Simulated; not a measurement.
**BH7OSi2: rigid torsion scan in Python**

Wanted for BH7OSi2: a rigid torsion scan. SMILES: B[SiH](O)[SiH3].

All numbers are computed with an electronic-structure code through its Python package. The levels of theory stand in the script.

## 1. The system

Bond lengths: B1–Si2 1.875 Å, Si2–O3 1.725 Å, Si2–Si4 2.208 Å, B1–H5 1.224 Å, B1–H6 1.222 Å, Si2–H7 1.500 Å, O3–H8 1.043 Å, Si4–H9 1.510 Å, Si4–H10 1.416 Å, Si4–H11 1.506 Å. Angles (14 of 16 angles, heavy atoms first): B1–Si2–O3 109.3°, B1–Si2–Si4 110.4°, O3–Si2–Si4 109.6°, B1–Si2–H7 109.6°, O3–Si2–H7 110.2°, Si4–Si2–H7 107.8°, Si2–B1–H5 121.3°, Si2–B1–H6 123.1°, Si2–O3–H8 102.9°, Si2–Si4–H9 108.1°, Si2–Si4–H10 113.2°, Si2–Si4–H11 110.1°, H5–B1–H6 115.4°, H9–Si4–H10 110.2°.

The script holds or builds the structure itself.

## 2. The script

bh7osi2.py reads:

```python
# -*- coding: utf-8 -*-
"""Rigid torsion scan of BH7OSi2."""

import dft
from ase import Atoms

BASIS = "cc-pVDZ"
XC = "pbe0"
FMAX = 0.02
METHOD = "MP2"


def main():
    atoms = Atoms(["B", "Si", "O", "Si", "H", "H", "H", "H", "H", "H", "H"], positions=[
        (-1.0489, 1.5941, 0.109),
        (0.419, 0.4841, -0.2509),
        (0.5878, 0.2997, -1.958),
        (0.1336, -1.4963, 0.6837),
        (-2.1697, 1.3194, -0.2983),
        (-0.9497, 2.6632, 0.6925),
        (1.6621, 1.0902, 0.3292),
        (1.4964, -0.2045, -2.0482),
        (-1.1541, -2.082, 0.1561),
        (1.2097, -2.3855, 0.4461),
        (-0.1209, -1.3396, 2.1593),
    ])

    # start the scan from a relaxed geometry
    first = (
        dft.Crystal.molecule_from_ase(atoms).calculation()
        .basis(gaussian=BASIS)
        .functional(XC)
        .relax(force_tolerance=FMAX, max_steps=80)
    )
    atoms.positions = first.run(threads=1, pin="off").report["positions_ang"]

    start = atoms.get_dihedral(2, 1, 0, 4)
    energies = {}
    for turn in range(0, 360, 30):
        turned = atoms.copy()
        turned.set_dihedral(2, 1, 0, 4, start + turn, indices=[0, 4, 5])
        model = dft.Crystal.molecule_from_ase(turned).calculation().basis(gaussian=BASIS).correlation(METHOD)
        energies[round((start + turn) % 360)] = model.run(threads=1, pin="off").report["free_energy_ev"]
    floor = min(energies.values())
    print("dihedral O2-Si1-B0-H4 (deg)   E - E(min) (eV)")
    for angle, e in sorted(energies.items()):
        print(f"{angle:8d} {(e - floor):14.3f}  " + "#" * int(30 * (e - floor) / max(max(energies.values()) - floor, 1e-9)))


if __name__ == "__main__":
    main()
```

## 3. What the engine is handed

The package turns the script's settings into the engine's input (first run):

```yaml
crystal:
  periodic: [false, false, false]
  atoms:
    - { symbol: B, position_ang: [-1.0489, 1.5941, 0.109] }
    - { symbol: Si, position_ang: [0.419, 0.4841, -0.2509] }
    - { symbol: O, position_ang: [0.5878, 0.2997, -1.958] }
    - { symbol: Si, position_ang: [0.1336, -1.4963, 0.6837] }
    - { symbol: H, position_ang: [-2.1697, 1.3194, -0.2983] }
    - { symbol: H, position_ang: [-0.9497, 2.6632, 0.6925] }
    - { symbol: H, position_ang: [1.6621, 1.0902, 0.3292] }
    - { symbol: H, position_ang: [1.4964, -0.2045, -2.0482] }
    - { symbol: H, position_ang: [-1.1541, -2.082, 0.1561] }
    - { symbol: H, position_ang: [1.2097, -2.3855, 0.4461] }
    - { symbol: H, position_ang: [-0.1209, -1.3396, 2.1593] }
basis:
  gaussian:
    orbitals: cc-pVDZ
hamiltonian:
  xc: pbe0
relax:
  f_tol: 0.02
  max_steps: 80
```

## 4. Launch

Launch:

```bash
python bh7osi2.py
```

What it wrote:

```text
dihedral O2-Si1-B0-H4 (deg)   E - E(min) (eV)
      13          0.000
      43          0.048  ######
      73          0.151  ######################
     103          0.205  #############################
     133          0.157  ######################
     163          0.066  #########
     193          0.023  ###
     223          0.066  #########
     253          0.159  #######################
     283          0.206  ##############################
     313          0.152  ######################
     343          0.051  #######
```

It took 1.8 min on 1 thread of Arm Neoverse V1, shared host; peak memory 0.28 GiB.

## 5. Path of the relaxation of run 0

The steps of the relaxation:

| step | E - E(step 1) (eV) | largest force component (eV/Å) |
| --- | --- | --- |
| 1 | 0.0000 | 2.7563 |
| 2 | -0.5284 | 1.0913 |
| 3 | -0.6011 | 0.6391 |
| 4 | -0.6387 | 0.3278 |
| 5 | -0.6868 | 0.1386 |
| 6 | -0.7057 | 0.1315 |
| 7 | -0.6945 | 0.3772 |
| 8 | -0.7109 | 0.0549 |
| 9 | -0.7123 | 0.0360 |
| 10 | -0.6925 | 0.1659 |
| 11 | -0.7135 | 0.0071 |
| 12 | -0.7136 | 0.0413 |
| 13 | -0.7136 | 0.0282 |
| 14 | -0.7138 | 0.0082 |

Step 1 is the start. Steps 7, 10 were tried and not accepted.

Before: Bond lengths: B1–Si2 1.875 Å, Si2–O3 1.725 Å, Si2–Si4 2.208 Å, B1–H5 1.224 Å, B1–H6 1.222 Å, Si2–H7 1.500 Å, O3–H8 1.043 Å, Si4–H9 1.510 Å, Si4–H10 1.416 Å, Si4–H11 1.506 Å. Angles (14 of 16 angles, heavy atoms first): B1–Si2–O3 109.3°, B1–Si2–Si4 110.4°, O3–Si2–Si4 109.6°, B1–Si2–H7 109.6°, O3–Si2–H7 110.2°, Si4–Si2–H7 107.8°, Si2–B1–H5 121.3°, Si2–B1–H6 123.1°, Si2–O3–H8 102.9°, Si2–Si4–H9 108.1°, Si2–Si4–H10 113.2°, Si2–Si4–H11 110.1°, H5–B1–H6 115.4°, H9–Si4–H10 110.2°.

After: Bond lengths: B1–Si2 1.992 Å, Si2–O3 1.700 Å, Si2–Si4 2.372 Å, B1–H5 1.206 Å, B1–H6 1.208 Å, Si2–H7 1.508 Å, O3–H8 0.964 Å, Si4–H9 1.500 Å, Si4–H10 1.503 Å, Si4–H11 1.501 Å. Angles (14 of 16 angles, heavy atoms first): B1–Si2–O3 111.6°, B1–Si2–Si4 106.7°, O3–Si2–Si4 110.9°, B1–Si2–H7 111.5°, O3–Si2–H7 110.8°, Si4–Si2–H7 105.1°, Si2–B1–H5 122.8°, Si2–B1–H6 118.7°, Si2–O3–H8 114.2°, Si2–Si4–H9 111.9°, Si2–Si4–H10 109.2°, Si2–Si4–H11 110.6°, H5–B1–H6 118.4°, H9–Si4–H10 107.9°.

Run 0 is this relaxation; the runs after it count from 1.

## 6. Run by run

From the records of these 12 runs:

```csv
run,turn (°),energy from run 1 (eV),iterations in all,CPU time (s)
1,0,0.0000,12,2.2
2,30,0.0479,12,2.3
3,60,0.1515,12,2.2
4,90,0.2054,12,2
5,120,0.1571,12,1.9
6,150,0.0663,12,2.1
7,180,0.0228,12,1.9
8,210,0.0664,12,2.5
9,240,0.1593,12,2.2
10,270,0.2064,12,2.4
11,300,0.1519,12,2.2
12,330,0.0507,12,2.1
```

## 7. Summary of results

```
              quantity     value
         runs compared        12
       range of energy  0.206 eV
lowest point, turn (°)         0
```

**Reading.** The lowest point is at 13° and the highest at 283°, 0.206 eV (19.9 kJ/mol) above it, with the rest of the molecule held. Run 0: After 11 moves the largest shift is 0.834 Å. So large a move can change the bonding: the results belong to the relaxed structure. The scan is rigid and the energies are electronic, in a modest basis. With rigid groups the curve can differ much from the relaxed path, the start wasn't checked as a minimum of this torsion, and equivalent turns needn't return to the same energy. The start is relaxed with a density functional and scanned with the wavefunction method, so it isn't exactly that method's minimum.
